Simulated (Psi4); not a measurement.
# CH2InN (SMILES N#[C][InH2]): SCAN0/def2-SVPD (density fitting, core potential), part 2 of 2

Psi4 1.11. Earlier steps stand in the parts before.

## Step 3: The triplet, same level

The input, job.py:

```python
import psi4

psi4.set_memory(1600000000)
psi4.set_num_threads(1)
psi4.set_output_file('output.dat', False)

mol = psi4.geometry("""
0 3
N      0.144900    -1.912500     1.592000
C      0.082200    -1.031400     0.848900
In    -0.033600     0.599300    -0.526000
H     -1.022800     0.306000    -1.881900
H      0.879300     1.965100    -0.074400
no_reorient
no_com
""")

psi4.set_options({
    'basis': 'def2-SVPD',
    'reference': 'uks',
    'scf_type': 'df',
})

energy_value, wavefunction = psi4.gradient("scan0", return_wfn=True)
print('gradient / Eh bohr^-1')
print(energy_value.np.round(6))
print(f'energy = {wavefunction.energy():.10f} Eh')
for k, v in sorted(psi4.core.scalar_variables().items()):
    print(f'{k:45s} {v:18.10f}')
```

Started as:

```sh
$ python job.py
```

output.dat:

```text
Psi4 1.11 release

gradient() will perform analytic gradient computation.

   => Loading Basis Set <=

    Name: DEF2-SVPD
    Role: ORBITAL
    Keyword: BASIS

    !!!  WARNING: ECP capability is in beta. Please check occupations closely.  !!!

         ---------------------------------------------------------
                                   SCF
                              UKS Reference
                        1 Threads,   1525 MiB Core
         ---------------------------------------------------------

  ==> Geometry <==

    Molecular point group: c1
    Full point group: C1

    Geometry (in Angstrom), charge = 0, multiplicity = 3:

       Center              X                  Y                   Z               Mass
    ------------   -----------------  -----------------  -----------------  -----------------
         N            0.144900000000    -1.912500000000     1.592000000000    14.003074004430
         C            0.082200000000    -1.031400000000     0.848900000000    12.000000000000
         IN          -0.033600000000     0.599300000000    -0.526000000000   114.903878776000
         H           -1.022800000000     0.306000000000    -1.881900000000     1.007825032230
         H            0.879300000000     1.965100000000    -0.074400000000     1.007825032230

  Running in c1 symmetry.

  Rotational constants: A =      3.43885  B =      0.09053  C =      0.08824 [cm^-1]
  Rotational constants: A = 103094.21932  B =   2713.89680  C =   2645.39125 [MHz]
  Nuclear repulsion =   91.016401269210178

  Charge       = 0
  Multiplicity = 3
  Electrons    = 36
  Nalpha       = 19
  Nbeta        = 17

  ==> Algorithm <==

  SCF Algorithm Type is DF.
  DIIS enabled.
  MOM disabled.
  Fractional occupation disabled.
  Guess Type is SAD.
  Energy threshold   = 1.00e-08
  Density threshold  = 1.00e-08
  Integral threshold = 1.00e-12

  ==> Primary Basis <==

  Basis Set: DEF2-SVPD
    Blend: DEF2-SVPD
    Number of shells: 36
    Number of basis functions: 88
    Number of Cartesian functions: 95
    Spherical Harmonics?: true
    Max angular momentum: 2

  Core potential: DEF2-SVPD
    Number of shells: 4
    Number of ECP primitives: 18
    Number of ECP core electrons: 28
    Max angular momentum: 3

  ==> DFT Potential <==

   => LibXC <=

    Version 7.1.2

   => Composite Functional: SCAN0 <=

    Deriv               =              1
    GGA                 =           TRUE
    Meta                =           TRUE

    Exchange Hybrid     =           TRUE
    MP2 Hybrid          =          FALSE

   => Exchange Functionals <=

    1.0000   XC_HYB_MGGA_X_SCAN0

   => Exact (HF) Exchange <=

    0.2500               HF

   => Correlation Functionals <=

    1.0000   XC_MGGA_C_SCAN

   => LibXC Density Thresholds  <==

    XC_MGGA_C_SCAN:  1.00E-15
    XC_HYB_MGGA_X_SCAN0:  1.00E-15

   => Molecular Quadrature <=

    Radial Scheme          =       TREUTLER
    Pruning Scheme         =           NONE
    Nuclear Scheme         =       TREUTLER

    Blocking Scheme        =         OCTREE
    BS radius alpha        =              1
    Pruning alpha          =              1
    Radial Points          =             75
    Spherical Points       =            302
    Total Points           =         109886
    Total Blocks           =            890
    Max Points             =            256
    Max Functions          =             88
    Weights Tolerance      =       1.00E-15

   => Loading Basis Set <=

    Name: (DEF2-SVPD AUX)
    Role: JKFIT
    Keyword: DF_BASIS_SCF

  ==> Integral Setup <==

  DFHelper Memory: AOs need 0.027 GiB; user supplied 0.513 GiB.
  SCF_SUBTYPE=INCORE selected. In-core MEM_DF algorithm will be used.
  Using in-core AOs.

  ==> MemDFJK: Density-Fitted J/K Matrices <==

    J tasked:                   Yes
    K tasked:                   Yes
    wK tasked:                   No
    Memory [MiB]:               525
    Algorithm:                 Core
    Schwarz Cutoff:           1E-12
    Mask sparsity (%):       0.2583
    Fitting Condition:        1E-10

   => Auxiliary Basis Set <=

  Basis Set: (DEF2-SVPD AUX)
    Blend: DEF2-UNIVERSAL-JKFIT
    Number of shells: 108
    Number of basis functions: 406
    Number of Cartesian functions: 531
    Spherical Harmonics?: true
    Max angular momentum: 5

  Cached 100.0% of DFT collocation blocks in 0.605 [GiB].

  Minimum eigenvalue in the overlap matrix is 2.6573801776E-04.
  Reciprocal condition number of the overlap matrix is 4.3761384567E-05.
    Using symmetric orthogonalization.

  ==> Pre-Iterations <==

  SCF Guess: Superposition of Atomic Densities via on-the-fly atomic UHF (no occupation information).

   -------------------------
    Irrep   Nso     Nmo
   -------------------------
     A         88      88
   -------------------------
    Total      88      88
   -------------------------

  ==> Iterations <==

                           Total Energy        Delta E     RMS |[F,P]|

   @DF-UKS iter SAD:  -282.68063733568090   -2.82681e+02   0.00000e+00
   @DF-UKS iter   1:  -283.61545372231353   -9.34816e-01   6.72025e-03 ADIIS/DIIS
   @DF-UKS iter   2:  -283.21873272862990    3.96721e-01   9.98958e-03 ADIIS/DIIS
   @DF-UKS iter   3:  -283.79374064588012   -5.75008e-01   3.31784e-03 ADIIS/DIIS
   @DF-UKS iter   4:  -283.84787223598374   -5.41316e-02   1.59076e-03 ADIIS/DIIS
   @DF-UKS iter   5:  -283.85756415697927   -9.69192e-03   7.44478e-04 ADIIS/DIIS
   @DF-UKS iter   6:  -283.85975410049593   -2.18994e-03   2.31048e-04 ADIIS/DIIS
   @DF-UKS iter   7:  -283.86014940565951   -3.95305e-04   6.35401e-05 DIIS
   @DF-UKS iter   8:  -283.86023907115742   -8.96655e-05   3.38250e-05 DIIS
   @DF-UKS iter   9:  -283.86028401992195   -4.49488e-05   2.05168e-05 DIIS
   @DF-UKS iter  10:  -283.86029698099958   -1.29611e-05   1.41832e-05 DIIS
   @DF-UKS iter  11:  -283.86029976704248   -2.78604e-06   8.94191e-06 DIIS
   @DF-UKS iter  12:  -283.86030092343174   -1.15639e-06   4.67975e-06 DIIS
   @DF-UKS iter  13:  -283.86030125302000   -3.29588e-07   1.26658e-06 DIIS
   @DF-UKS iter  14:  -283.86030127745340   -2.44334e-08   3.06341e-07 DIIS
   @DF-UKS iter  15:  -283.86030127922845   -1.77505e-09   1.32657e-07 DIIS
   @DF-UKS iter  16:  -283.86030127978461   -5.56156e-10   9.21011e-08 DIIS
   @DF-UKS iter  17:  -283.86030128014926   -3.64651e-10   6.05621e-08 DIIS
   @DF-UKS iter  18:  -283.86030128035293   -2.03670e-10   3.76358e-08 DIIS
   @DF-UKS iter  19:  -283.86030128038914   -3.62093e-11   2.15566e-08 DIIS
   @DF-UKS iter  20:  -283.86030128040227   -1.31308e-11   1.57547e-08 DIIS
   @DF-UKS iter  21:  -283.86030128041057   -8.29914e-12   7.96415e-09 DIIS
  Energy and wave function converged.

  ==> Post-Iterations <==

   Electrons on quadrature grid:
      Nalpha   =   19.0000060112 ; deviation = 6.011e-06
      Nbeta    =   17.0000030313 ; deviation = 3.031e-06
      Ntotal   =   36.0000090425 ; deviation = 9.043e-06

   @Spin Contamination Metric:   3.985291298E-02
   @S^2 Expected:                2.000000000E+00
   @S^2 Observed:                2.039852913E+00
   @S   Expected:                1.000000000E+00
   @S   Observed:                1.000000000E+00

    Orbital Energies [Eh]
    ---------------------

    Alpha Occupied:

       1A    -14.530885     2A    -10.375838     3A     -4.866443
       4A     -3.232881     5A     -3.226605     6A     -3.225243
       7A     -0.967195     8A     -0.857841     9A     -0.852106
      10A     -0.841490    11A     -0.841086    12A     -0.835990
      13A     -0.558009    14A     -0.455272    15A     -0.440993
      16A     -0.384730    17A     -0.380492    18A     -0.380469
      19A     -0.177234

    Alpha Virtual:

      20A     -0.061308    21A     -0.004454    22A      0.007158
      23A      0.013157    24A      0.031209    25A      0.053795
      26A      0.084887    27A      0.099121    28A      0.100514
      29A      0.110988    30A      0.124926    31A      0.143007
      32A      0.157206    33A      0.185902    34A      0.199065
      35A      0.227297    36A      0.231899    37A      0.249055
      38A      0.269183    39A      0.269199    40A      0.294146
      41A      0.302370    42A      0.357527    43A      0.370327
      44A      0.392337    45A      0.441757    46A      0.442717
      47A      0.447554    48A      0.484351    49A      0.500094
      50A      0.530892    51A      0.554429    52A      0.593011
      53A      0.618854    54A      0.641177    55A      0.685380
      56A      0.687356    57A      0.693360    58A      0.702686
      59A      0.718406    60A      0.781234    61A      0.834237
      62A      0.917832    63A      1.009796    64A      1.180623
      65A      1.220437    66A      1.288248    67A      1.321890
      68A      1.598784    69A      1.599323    70A      1.628648
      71A      1.653138    72A      1.682686    73A      1.845991
      74A      1.848906    75A      1.857015    76A      1.857224
      77A      1.865758    78A      1.930794    79A      2.503512
      80A      2.508521    81A      2.668965    82A      2.974563
      83A      2.975134    84A      3.592516    85A     16.224917
      86A     17.554016    87A     18.083607    88A     61.250952

    Beta Occupied:

       1A    -14.524545     2A    -10.378683     3A     -4.864748
       4A     -3.230707     5A     -3.225434     6A     -3.223269
       7A     -0.948054     8A     -0.851187     9A     -0.845457
      10A     -0.836958    11A     -0.836215    12A     -0.832000
      13A     -0.520804    14A     -0.417557    15A     -0.369235
      16A     -0.363583    17A     -0.358383

    Beta Virtual:

      18A     -0.278561    19A     -0.063765    20A      0.003138
      21A      0.019792    22A      0.023914    23A      0.035020
      24A      0.053749    25A      0.079807    26A      0.110437
      27A      0.110509    28A      0.113980    29A      0.132409
      30A      0.144549    31A      0.161038    32A      0.176661
      33A      0.208643    34A      0.227682    35A      0.255908
      36A      0.265840    37A      0.271578    38A      0.280892
      39A      0.300260    40A      0.312970    41A      0.316249
      42A      0.379849    43A      0.382362    44A      0.407079
      45A      0.467561    46A      0.469035    47A      0.482811
      48A      0.512247    49A      0.529787    50A      0.568192
      51A      0.579075    52A      0.600712    53A      0.633422
      54A      0.665800    55A      0.692281    56A      0.697173
      57A      0.724982    58A      0.729023    59A      0.747254
      60A      0.822022    61A      0.894408    62A      0.969692
      63A      1.018454    64A      1.186459    65A      1.234070
      66A      1.309075    67A      1.339992    68A      1.625380
      69A      1.710348    70A      1.739426    71A      1.749382
      72A      1.783638    73A      1.844066    74A      1.849974
      75A      1.861147    76A      1.861453    77A      1.956142
      78A      2.032180    79A      2.523598    80A      2.534459
      81A      2.673473    82A      2.980767    83A      2.983870
      84A      3.590118    85A     16.231462    86A     17.563158
      87A     18.090925    88A     61.253847

    Final Occupation by Irrep:
              A
    DOCC [    17 ]
    SOCC [     2 ]
    NA   [    19 ]
    NB   [    17 ]

  @DF-UKS Final Energy:  -283.86030128041057

   => Energetics <=

    Nuclear Repulsion Energy =             91.0164012692101778
    One-Electron Energy =                -641.2185076669488808
    Two-Electron Energy =                 288.8789997144129416
    DFT Exchange-Correlation Energy =     -22.5371945970848344
    Empirical Dispersion Energy =           0.0000000000000000
    VV10 Nonlocal Energy =                  0.0000000000000000
    Total Energy =                       -283.8603012804105674

  UHF NO Occupations:
  HONO-2 :   17  A 1.9902421
  HONO-1 :   18  A 1.0000000
  HONO-0 :   19  A 1.0000000
  LUNO+0 :   20  A 0.0097579
  LUNO+1 :   21  A 0.0059475
  LUNO+2 :   22  A 0.0024493
  LUNO+3 :   23  A 0.0014109

Computation Completed

Properties will be evaluated at   0.000000,   0.000000,   0.000000 [a0]

Properties computed using the SCF density matrix

 Multipole Moments:

 ------------------------------------------------------------------------------------
     Multipole            Electronic (a.u.)      Nuclear  (a.u.)        Total (a.u.)
 ------------------------------------------------------------------------------------

 L = 1.  Multiply by 2.5417464519 to convert [e a0] to [Debye]
 Dipole X            :         -1.3430695            1.2441957           -0.0988738
 Dipole Y            :         10.3059476           -8.9185624            1.3873852
 Dipole Z            :         -7.2835824            6.1134530           -1.1701294
 Magnitude           :                                                    1.8176404

 ------------------------------------------------------------------------------------

	total time  =         15 seconds =       0.25 minutes

         ------------------------------------------------------------
                                   SCF GRAD
         ------------------------------------------------------------

  ==> Geometry <==

    Molecular point group: c1
    Full point group: C1

    Geometry (in Angstrom), charge = 0, multiplicity = 3:

       Center              X                  Y                   Z               Mass
    ------------   -----------------  -----------------  -----------------  -----------------
         N            0.144900000000    -1.912500000000     1.592000000000    14.003074004430
         C            0.082200000000    -1.031400000000     0.848900000000    12.000000000000
         IN          -0.033600000000     0.599300000000    -0.526000000000   114.903878776000
         H           -1.022800000000     0.306000000000    -1.881900000000     1.007825032230
         H            0.879300000000     1.965100000000    -0.074400000000     1.007825032230

  Nuclear repulsion =   91.016401269210178

  ==> Basis Set <==

  Basis Set: DEF2-SVPD
    Blend: DEF2-SVPD
    Number of shells: 36
    Number of basis functions: 88
    Number of Cartesian functions: 95
    Spherical Harmonics?: true
    Max angular momentum: 2

  Core potential: DEF2-SVPD
    Number of shells: 4
    Number of ECP primitives: 18
    Number of ECP core electrons: 28
    Max angular momentum: 3

  ==> DFJKGrad: Density-Fitted SCF Gradients <==

    Gradient:                    1
    J tasked:                  Yes
    K tasked:                  Yes
    wK tasked:                  No
    Integrals threads:           1
    Memory [MiB]:             1144
    Schwarz Cutoff:          1E-12
    Fitting Condition:       1E-10

   => Auxiliary Basis Set <=

  Basis Set: (DEF2-SVPD AUX)
    Blend: DEF2-UNIVERSAL-JKFIT
    Number of shells: 108
    Number of basis functions: 406
    Number of Cartesian functions: 531
    Spherical Harmonics?: true
    Max angular momentum: 5

  ==> DFT Potential <==

   => LibXC <=

    Version 7.1.2

   => Composite Functional: SCAN0 <=

    Deriv               =              1
    GGA                 =           TRUE
    Meta                =           TRUE

    Exchange Hybrid     =           TRUE
    MP2 Hybrid          =          FALSE

   => Exchange Functionals <=

    1.0000   XC_HYB_MGGA_X_SCAN0

   => Exact (HF) Exchange <=

    0.2500               HF

   => Correlation Functionals <=

    1.0000   XC_MGGA_C_SCAN

   => LibXC Density Thresholds  <==

    XC_MGGA_C_SCAN:  1.00E-15
    XC_HYB_MGGA_X_SCAN0:  1.00E-15

   => Molecular Quadrature <=

    Radial Scheme          =       TREUTLER
    Pruning Scheme         =           NONE
    Nuclear Scheme         =       TREUTLER

    Blocking Scheme        =         OCTREE
    BS radius alpha        =              1
    Pruning alpha          =              1
    Radial Points          =             75
    Spherical Points       =            302
    Total Points           =         109886
    Total Blocks           =            890
    Max Points             =            256
    Max Functions          =             88
    Weights Tolerance      =       1.00E-15

  -Total Gradient:
     Atom            X                  Y                   Z
    ------   -----------------  -----------------  -----------------
       1       -0.001507454298     0.021208723812    -0.017882929750
       2        0.002435679572    -0.034203121581     0.028844418888
       3       -0.002245208010     0.031436395065    -0.026509156657
       4        0.004335605717    -0.007700118813     0.012500231126
       5       -0.002792088657    -0.013923161245     0.005731329834

	total time  =          2 seconds =       0.03 minutes
```

The script printed:

```text
gradient / Eh bohr^-1
[[-0.001507  0.021209 -0.017883]
 [ 0.002436 -0.034203  0.028844]
 [-0.002245  0.031436 -0.026509]
 [ 0.004336 -0.0077    0.0125  ]
 [-0.002792 -0.013923  0.005731]]
energy = -283.8603012804 Eh
CURRENT ENERGY                                   -283.8603012804
CURRENT REFERENCE ENERGY                         -283.8603012804
DD SOLVATION ENERGY                                 0.0000000000
DFT FUNCTIONAL TOTAL ENERGY                      -283.8603012804
DFT TOTAL ENERGY                                 -283.8603012804
DFT VV10 ENERGY                                     0.0000000000
DFT XC ENERGY                                     -22.5371945971
GRID ELECTRONS ALPHA                               19.0000060112
GRID ELECTRONS BETA                                17.0000030313
GRID ELECTRONS TOTAL                               36.0000090425
NUCLEAR REPULSION ENERGY                           91.0164012692
ONE-ELECTRON ENERGY                              -641.2185076669
PCM POLARIZATION ENERGY                             0.0000000000
PE ENERGY                                           0.0000000000
SCF ITERATION ENERGY                             -283.8603012804
SCF ITERATIONS                                     21.0000000000
SCF TOTAL ENERGY                                 -283.8603012804
TWO-ELECTRON ENERGY                               288.8789997144
XC GRID RADIAL POINTS                              75.0000000000
XC GRID SPHERICAL POINTS                          302.0000000000
XC GRID TOTAL POINTS                           109886.0000000000
```

Wall time 18 s (1 thread of AMD EPYC 9R45 (Zen 5), shared host); peak memory 0.85 GiB.

## Step 4: Summary of results

The summary covers parts 1 to 2.

Level: SCAN0/def2-SVPD (density fitting, core potential).

```
                                        quantity          value
                           singlet: total energy  -284.03260 Eh
                          singlet: dipole moment         4.49 D
                            singlet: HOMO energy       -9.24 eV
                            singlet: LUMO energy       -2.52 eV
                          singlet: HOMO–LUMO gap        6.72 eV
                           triplet: total energy  -283.86030 Eh
                          triplet: dipole moment         4.62 D
     triplet: HOMO energy (highest over α and β)       -4.82 eV
                                   triplet: ⟨S²⟩          2.040
               triplet: largest force on an atom     2.304 eV/Å
vertical energy of the triplet above the singlet       4.688 eV
```

At this shape the triplet lies 4.69 eV (108 kcal/mol) above the singlet.
